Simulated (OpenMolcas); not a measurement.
# Ag⁵⁺ among point charges: CASSCF and CASPT2 levels and susceptibility

How does a field of 6 point charges split the states of Ag⁵⁺, and what χT follows?

Program: OpenMolcas 26.06. Level of theory: state-averaged CASSCF and CASPT2, spin-orbit coupling by RASSI with atomic mean-field integrals. These are calculated values, not measurements, unless marked.

### Step 1. What is computed

```
Species                           : Ag⁵⁺ (silver, Z = 47, 42 electrons)
Basis                             : ANO-RCC-VDZP [6s5p3d1f], 43 functions
Scalar Hamiltonian                : DKH2, point nucleus
Inactive shells                   : 1s 2s 2p 3s 3p 3d 4s 4p
Active space                      : 6 electrons in 5 orbitals (4d)
Some configurations of this space : 4d6
Orbitals                          : optimised for each spin and parity, averaged over all roots
```

The outer shells:

4d6
```
4d [↑↓][↑ ][↑ ][↑ ][↑ ]
```

The ion sits among 6 point charges of -1.7 e arranged as a tetragonal octahedron (D4h), 1.91 Å from the ion, with the axial distance 1.719 Å.

The work runs as a chain of OpenMolcas steps in one folder; each step below is one input file. Labels, J, g values, rates, χT and fits are worked out afterwards by a script from the matrices that RASSI stores. The input lists half of the charges; inversion (Group=XYZ) makes the rest.

### Step 2. One- and two-electron integrals

Input file a.inp:

```
&GATEWAY
Coord
1

Ag 0.0 0.0 0.0
Basis=ANO-RCC-VDZP
Group=XYZ
NoMove
AngMom=0.0 0.0 0.0
AMFI
XField
3 Angstrom 0
1.910000 0.000000 0.000000 -1.700000
0.000000 1.910000 0.000000 -1.700000
0.000000 0.000000 1.719000 -1.700000
&SEWARD
```

Log:

```text
Basis set label: AG.ANO-RCC...6S5P3D1F.

      Electronic valence basis set:
      ------------------
      Associated Effective Charge  47.000000 au
      Associated Actual Charge     47.000000 au
      Nuclear Model: Point charge

      Shell  nPrim  nBasis  Cartesian Spherical Contaminant
         s      21       6        X
         p      18       5        X
         d      13       3                 X
         f       6       1                 X
                  Relativistic Douglas-Kroll-Hess integrals:
                    - DKH order of Hamiltonian: 2
                    - DKH order of Properties : 0
                  Atomic mean-field integrals
```

### Step 3. CASSCF: quintets of even parity, 5 roots

Input file a.inp:

```
&RASSCF
FileOrb=start.orb
Symmetry=1
Spin=5
nActEl=6 0 0
Inactive=9 9
Ras2=5 0
CIRoot=5 5 1
SDav=5
CIMx=300
Iter=120 100
PrWF=0.3
OrbListing=Nothing
MaxOrb=0
>>> COPY $Project.JobIph JOB001
```

start.orb holds the contracted functions of the basis, ordered by shell, or the orbitals of the step before.

Log (excerpt; [...] marks lines left out):

```text
[...]
      Number of active orbitals                  5
[...]
      Spin quantum number                      2.0
[...]
      Active orbitals                            5   0
[...]
      Number of CSFs                             5
      Number of root(s) required                 5
[...]
      Convergence after  7 iterations
[...]
      Natural orbitals and occupation numbers for root  1
      sym 1:   2.000000   1.000000   1.000000   1.000000   1.000000
      Natural orbitals and occupation numbers for root  2
      sym 1:   1.000000   2.000000   1.000000   1.000000   1.000000
      Natural orbitals and occupation numbers for root  3
      sym 1:   1.000000   1.000000   1.000000   2.000000   1.000000
::    RASSCF root number  1 Total energy:  -5320.14060599
::    RASSCF root number  2 Total energy:  -5320.12686874
::    RASSCF root number  3 Total energy:  -5320.12686874
::    RASSCF root number  4 Total energy:  -5320.11673051
::    RASSCF root number  5 Total energy:  -5320.08995960
```

### Step 4. CASSCF: triplets of even parity, 45 roots

Input file a.inp:

```
&RASSCF
FileOrb=start.orb
Symmetry=1
Spin=3
nActEl=6 0 0
Inactive=9 9
Ras2=5 0
CIRoot=45 45 1
SDav=45
CIMx=300
Iter=120 100
PrWF=0.3
OrbListing=Nothing
MaxOrb=0
>>> COPY $Project.JobIph JOB002
```

Log (excerpt; [...] marks lines left out):

```text
[...]
      Number of active orbitals                  5
[...]
      Spin quantum number                      1.0
[...]
      Active orbitals                            5   0
[...]
      Number of CSFs                            45
      Number of root(s) required                45
[...]
      Convergence after  7 iterations
[...]
      Natural orbitals and occupation numbers for root  1
      sym 1:   1.097939   1.860810   0.102732   1.077710   1.860810
      Natural orbitals and occupation numbers for root  2
      sym 1:   1.874808   1.812303   0.194325   1.003907   1.114657
      Natural orbitals and occupation numbers for root  3
      sym 1:   1.874808   1.114657   0.194325   1.003907   1.812303
::    RASSCF root number  1 Total energy:  -5320.04823601
::    RASSCF root number  2 Total energy:  -5320.04728357
::    RASSCF root number  3 Total energy:  -5320.04728357
[...]
::    RASSCF root number 27 Total energy:  -5319.97226484
::    RASSCF root number 28 Total energy:  -5319.97011444
::    RASSCF root number 29 Total energy:  -5319.97011444
::    RASSCF root number 30 Total energy:  -5319.96456905
```

### Step 5. Reference wave functions, singlets of even parity, 50 roots

Input file a.inp:

```
&RASSCF
FileOrb=start.orb
Symmetry=1
Spin=1
nActEl=6 0 0
Inactive=9 9
Ras2=5 0
CIRoot=50 50 1
SDav=50
CIMx=300
Iter=120 100
PrWF=0.3
OrbListing=Nothing
MaxOrb=0
>>> COPY $Project.JobIph JOB003
```

Log (excerpt; [...] marks lines left out):

```text
[...]
      Number of active orbitals                  5
[...]
      Spin quantum number                      0.0
[...]
      Active orbitals                            5   0
[...]
      Number of CSFs                            50
      Number of root(s) required                50
[...]
      Convergence after  7 iterations
[...]
      Natural orbitals and occupation numbers for root  1
      sym 1:   1.934219   0.091187   1.914188   0.146217   1.914188
      Natural orbitals and occupation numbers for root  2
      sym 1:   1.004076   0.077130   1.958081   1.002633   1.958081
      Natural orbitals and occupation numbers for root  3
      sym 1:   1.951891   0.911208   1.790815   0.231586   1.114500
::    RASSCF root number  1 Total energy:  -5320.01493744
::    RASSCF root number  2 Total energy:  -5319.99882022
::    RASSCF root number  3 Total energy:  -5319.99666221
[...]
::    RASSCF root number 27 Total energy:  -5319.90951259
::    RASSCF root number 28 Total energy:  -5319.89997331
::    RASSCF root number 29 Total energy:  -5319.89659389
::    RASSCF root number 30 Total energy:  -5319.88739013
```

### Step 6. RASSI: spin-orbit coupling between the states

Input file a.inp:

```
&RASSI
NrOfJobIphs=3 5 45 50
1 2 3 4 5
1 2 3 4 5 6 7 8 9 10 11 12 13 14 15 16 17 18 19 20 21 22 23 24 25 26 27
28 29 30 31 32 33 34 35 36 37 38 39 40 41 42 43 44 45
1 2 3 4 5 6 7 8 9 10 11 12 13 14 15 16 17 18 19 20 21 22 23 24 25 26 27
28 29 30 31 32 33 34 35 36 37 38 39 40 41 42 43 44 45 46 47 48 49 50
IphNames
JOB001
JOB002
JOB003
EJob
SpinOrbit
DIPRint=1.0
SOCoupling=1000.0
Subsets=2
Property=9
'ANGMOM' 1 'ANGMOM' 2 'ANGMOM' 3 'MLTPL  1' 1 'MLTPL  1' 2 'MLTPL  1' 3
'AMFI' 1 'AMFI' 2 'AMFI' 3
SOProperty=3
'ANGMOM' 1 'ANGMOM' 2 'ANGMOM' 3
```

Log:

```text
SPIN-FREE ENERGIES:
  (Shifted by EMIN (a.u.) =      -5320.1406059863)

 SF State       Relative EMIN(au)   Rel lowest level(eV)    D:o, cm**(-1)      L_eff

     1             0.0000000000        0.0000000000              0.0000         2.0
     2             0.0137372511        0.3738096460           3014.9781         2.0
     3             0.0137372511        0.3738096460           3014.9781         2.0
     4             0.0238754719        0.6496846870           5240.0604         2.0
     5             0.0506463833        1.3781582983          11115.5963         2.0
     6             0.0923699796        2.5135151922          20272.8672         4.1
     7             0.0933224142        2.5394322584          20481.9025         4.2
     8             0.0933224142        2.5394322584          20481.9025         4.2
     9             0.1083050592        2.9471307982          23770.2129         4.7
    10             0.1096757696        2.9844297278          24071.0491         4.5
    11             0.1096757696        2.9844297278          24071.0491         4.5
    12             0.1125677963        3.0631257847          24705.7756         4.5
    13             0.1125677963        3.0631257847          24705.7756         4.5
    14             0.1148556132        3.1253804529          25207.8934         4.2
    15             0.1221390260        3.3235722135          26806.4177         4.6
    51             0.1256685421        3.4196152371          27581.0569         5.0
    16             0.1292117419        3.5160306152          28358.6994         4.9
    17             0.1307923861        3.5590421372          28705.6107         3.7
    19             0.1308978906        3.5619130591          28728.7663         3.4
    18             0.1308978906        3.5619130591          28728.7663         3.4
    21             0.1331980247        3.6245028962          29233.5874         3.7
    20             0.1331980247        3.6245028962          29233.5874         3.7
    22             0.1372169357        3.7338630363          30115.6364         4.0
    23             0.1410657769        3.8385953405          30960.3594         2.9
    52             0.1417857709        3.8581873754          31118.3798         5.3
    24             0.1433674332        3.9012265987          31465.5145         3.3
    53             0.1439437809        3.9169098210          31592.0083         5.4
    54             0.1439437809        3.9169098210          31592.0083         5.4
    25             0.1470706155        4.0019953230          32278.2691         3.5
    26             0.1481597868        4.0316331856          32517.3146         3.3
    27             0.1481597868        4.0316331856          32517.3146         3.3
    28             0.1516094083        4.1255021682          33274.4190         3.8
    30             0.1537370845        4.1833991875          33741.3900         4.2
    29             0.1537370845        4.1833991875          33741.3900         4.2
    31             0.1553811004        4.2281351391          34102.2097         3.9
    55             0.1583926212        4.3100827928          34763.1621         5.9
    56             0.1625722176        4.4238154047          35680.4775         4.8
    57             0.1636084150        4.4520117730          35907.8966         5.8
    58             0.1636084150        4.4520117730          35907.8966         5.8
    32             0.1683411482        4.5807960051          36946.6114         4.2
Eigenvalues of complex Hamiltonian:
   -----------------------------------
  (Shifted by EMIN (a.u.) =      -5320.1406059863)

 SO State       Relative EMIN(au)   Rel lowest level(eV)    D:o, cm**(-1)     J-value

     1            -0.0085113579        0.0000000000              0.0000         1.7
     2            -0.0083762994        0.0036751294             29.6419         1.6
     3            -0.0069257775        0.0431458401            347.9947         2.8
     4            -0.0069257775        0.0431458401            347.9947         2.8
     5            -0.0061183274        0.0651176782            525.2095         3.1
     6             0.0035121387        0.3271760107           2638.8525         3.3
     7             0.0046389157        0.3578371750           2886.1515         3.2
     8             0.0046389157        0.3578371750           2886.1515         3.2
     9             0.0070824501        0.4243291324           3422.4453         3.4
    10             0.0091134139        0.4795944740           3868.1903         2.2
    11             0.0091134139        0.4795944740           3868.1903         2.2
    12             0.0097325471        0.4964419466           4004.0743         2.2
    13             0.0125517973        0.5731576523           4622.8282         2.9
    14             0.0147526590        0.6330461497           5105.8615         2.4
    15             0.0147526590        0.6330461497           5105.8615         2.4
    16             0.0235061970        0.8712420548           7027.0411         1.8
    17             0.0239810621        0.8841637901           7131.2619         1.7
    18             0.0239810621        0.8841637901           7131.2619         1.7
    19             0.0248858494        0.9087843088           7329.8398         1.4
    20             0.0254026786        0.9228479471           7443.2707         1.1
    21             0.0482189119        1.5437092839          12450.8551         2.1
    22             0.0482224684        1.5438060611          12451.6356         2.1
    23             0.0494184812        1.5763512266          12714.1301         2.2
    24             0.0494184812        1.5763512266          12714.1301         2.2
    25             0.0496400058        1.5823792203          12762.7491         2.2
    26             0.0790185925        2.3818112886          19210.6036         3.2
    27             0.0815706899        2.4512573960          19770.7242         4.2
    28             0.0820257652        2.4636406273          19870.6017         2.9
    29             0.0839987189        2.5173274310          20303.6150         4.3
    30             0.0839987189        2.5173274310          20303.6150         4.3
    31             0.0888446160        2.6491910086          21367.1665         3.8
    32             0.0905917950        2.6967341730          21750.6280         3.6
    33             0.0952679655        2.8239792527          22776.9287         3.7
    34             0.0952679655        2.8239792526          22776.9287         3.7
    35             0.0989846348        2.9251149780          23592.6434         4.2
    36             0.0989846348        2.9251149780          23592.6434         4.2
    37             0.1013072876        2.9883175808          24102.4067         4.0
    38             0.1024182789        3.0185491937          24346.2411         3.8
    39             0.1036955165        3.0533045992          24626.5624         3.5
    40             0.1036962974        3.0533258474          24626.7338         2.9
    41             0.1039428698        3.0600354254          24680.8502         3.1
Weights of the five most important spin-orbit-free states for each spin-orbit state.

 SO State  Total energy (au)           Spin-free states, spin, and weights
 -------------------------------------------------------------------------------------------------------
    1        -0.008511       1 2.0  0.8404    4 2.0  0.1135    8 1.0  0.0086    7 1.0  0.0086    2 2.0  0.0056
    2        -0.008376       1 2.0  0.8422    4 2.0  0.1198    8 1.0  0.0081    7 1.0  0.0081    2 2.0  0.0028
    3        -0.006926       1 2.0  0.7668    2 2.0  0.0877    3 2.0  0.0818    4 2.0  0.0388   24 1.0  0.0068
    4        -0.006926       1 2.0  0.7668    3 2.0  0.0877    2 2.0  0.0818    4 2.0  0.0388   24 1.0  0.0068
    5        -0.006118       1 2.0  0.7703    2 2.0  0.1027    3 2.0  0.1027   24 1.0  0.0078    5 2.0  0.0047
    6         0.003512       3 2.0  0.4082    2 2.0  0.4082    4 2.0  0.1316    5 2.0  0.0215   17 1.0  0.0047
    7         0.004639       2 2.0  0.4155    3 2.0  0.4084    4 2.0  0.0918    1 2.0  0.0301    5 2.0  0.0261
    8         0.004639       3 2.0  0.4155    2 2.0  0.4084    4 2.0  0.0918    1 2.0  0.0301    5 2.0  0.0261
    9         0.007082       3 2.0  0.4041    2 2.0  0.4041    4 2.0  0.0765    5 2.0  0.0706    6 1.0  0.0155
   10         0.009113       3 2.0  0.6450    2 2.0  0.1466    1 2.0  0.1429    5 2.0  0.0242    4 2.0  0.0180
   11         0.009113       2 2.0  0.6450    3 2.0  0.1466    1 2.0  0.1429    5 2.0  0.0242    4 2.0  0.0180
   12         0.009733       2 2.0  0.3696    3 2.0  0.3696    1 2.0  0.2087    5 2.0  0.0215   18 1.0  0.0044
```

These steps took 28 s in all on 1 thread, shared host.

Spin-free states, with their symmetry labels:

```
state  degeneracy  E (cm-1)  free-ion L (%)
  5B2           1         0         D (100)
   5E           2      3015         D (100)
  5B1           1      5240         D (100)
  5A1           1     11116         D (100)
  3A2           1     20273          H (62)
   3E           2     20482          H (55)
  3B2           1     23770          H (84)
   3E           2     24071          H (68)
   3E           2     24706          H (68)
  3A2           1     25208          H (55)
  3A1           1     26806          H (62)
  1A1           1     27581          G (48)
  3B1           1     28359          H (96)
  3B2           1     28706          G (68)
   3E           2     28729          P (35)
   3E           2     29234          G (43)
  3A2           1     30116          H (57)
  3A2           1     30960          F (37)
  1A2           1     31118          I (62)
  3B1           1     31466          F (65)
   1E           2     31592          I (67)
  3B2           1     32278          F (45)
   3E           2     32517          F (75)
  3B1           1     33274          G (70)
```

With spin-orbit coupling:

```csv
E (cm-1),Degeneracy,Label,2S+1,g
0.0,1,A1,5,
29.6,1,A2,5,
348.0,2,E,5,0.00 0.00 6.00
525.2,1,B2,5,
2639,1,B1,5,
2886,2,E,5,0.00 0.00 2.54
3422,1,A1,5,
3868,2,E,5,0.00 0.00 4.63
4004,1,B2,5,
4623,1,A2,5,
5106,2,E,5,0.00 0.00 5.34
7027,1,B1,5,
7131,2,E,5,0.00 0.00 2.12
7330,1,A1,5,
7443,1,A2,5,
12451,1,B2,5,
12452,1,B1,5,
12714,2,E,5,0.00 0.00 3.94
12763,1,A1,5,
19211,1,A1,3,
19771,1,A1,3,
19871,1,A2,3,
20304,2,E,3,0.00 0.00 1.97
21367,1,B1,3,
```

The table of states holds 24 of 76 computed; the rest, higher up, is left out. Principal g values are given for doublets only; a zero marks a field direction without first-order Zeeman splitting.

Powder χT (cm³ K/mol): 0.33 at 2 K, 0.83 at 5 K, 1.62 at 10 K, 2.64 at 20 K, 3.50 at 50 K, 3.89 at 100 K, 4.10 at 150 K, 4.23 at 200 K, 4.31 at 250 K, 4.37 at 300 K.

(Continued in part 2 of 2.)
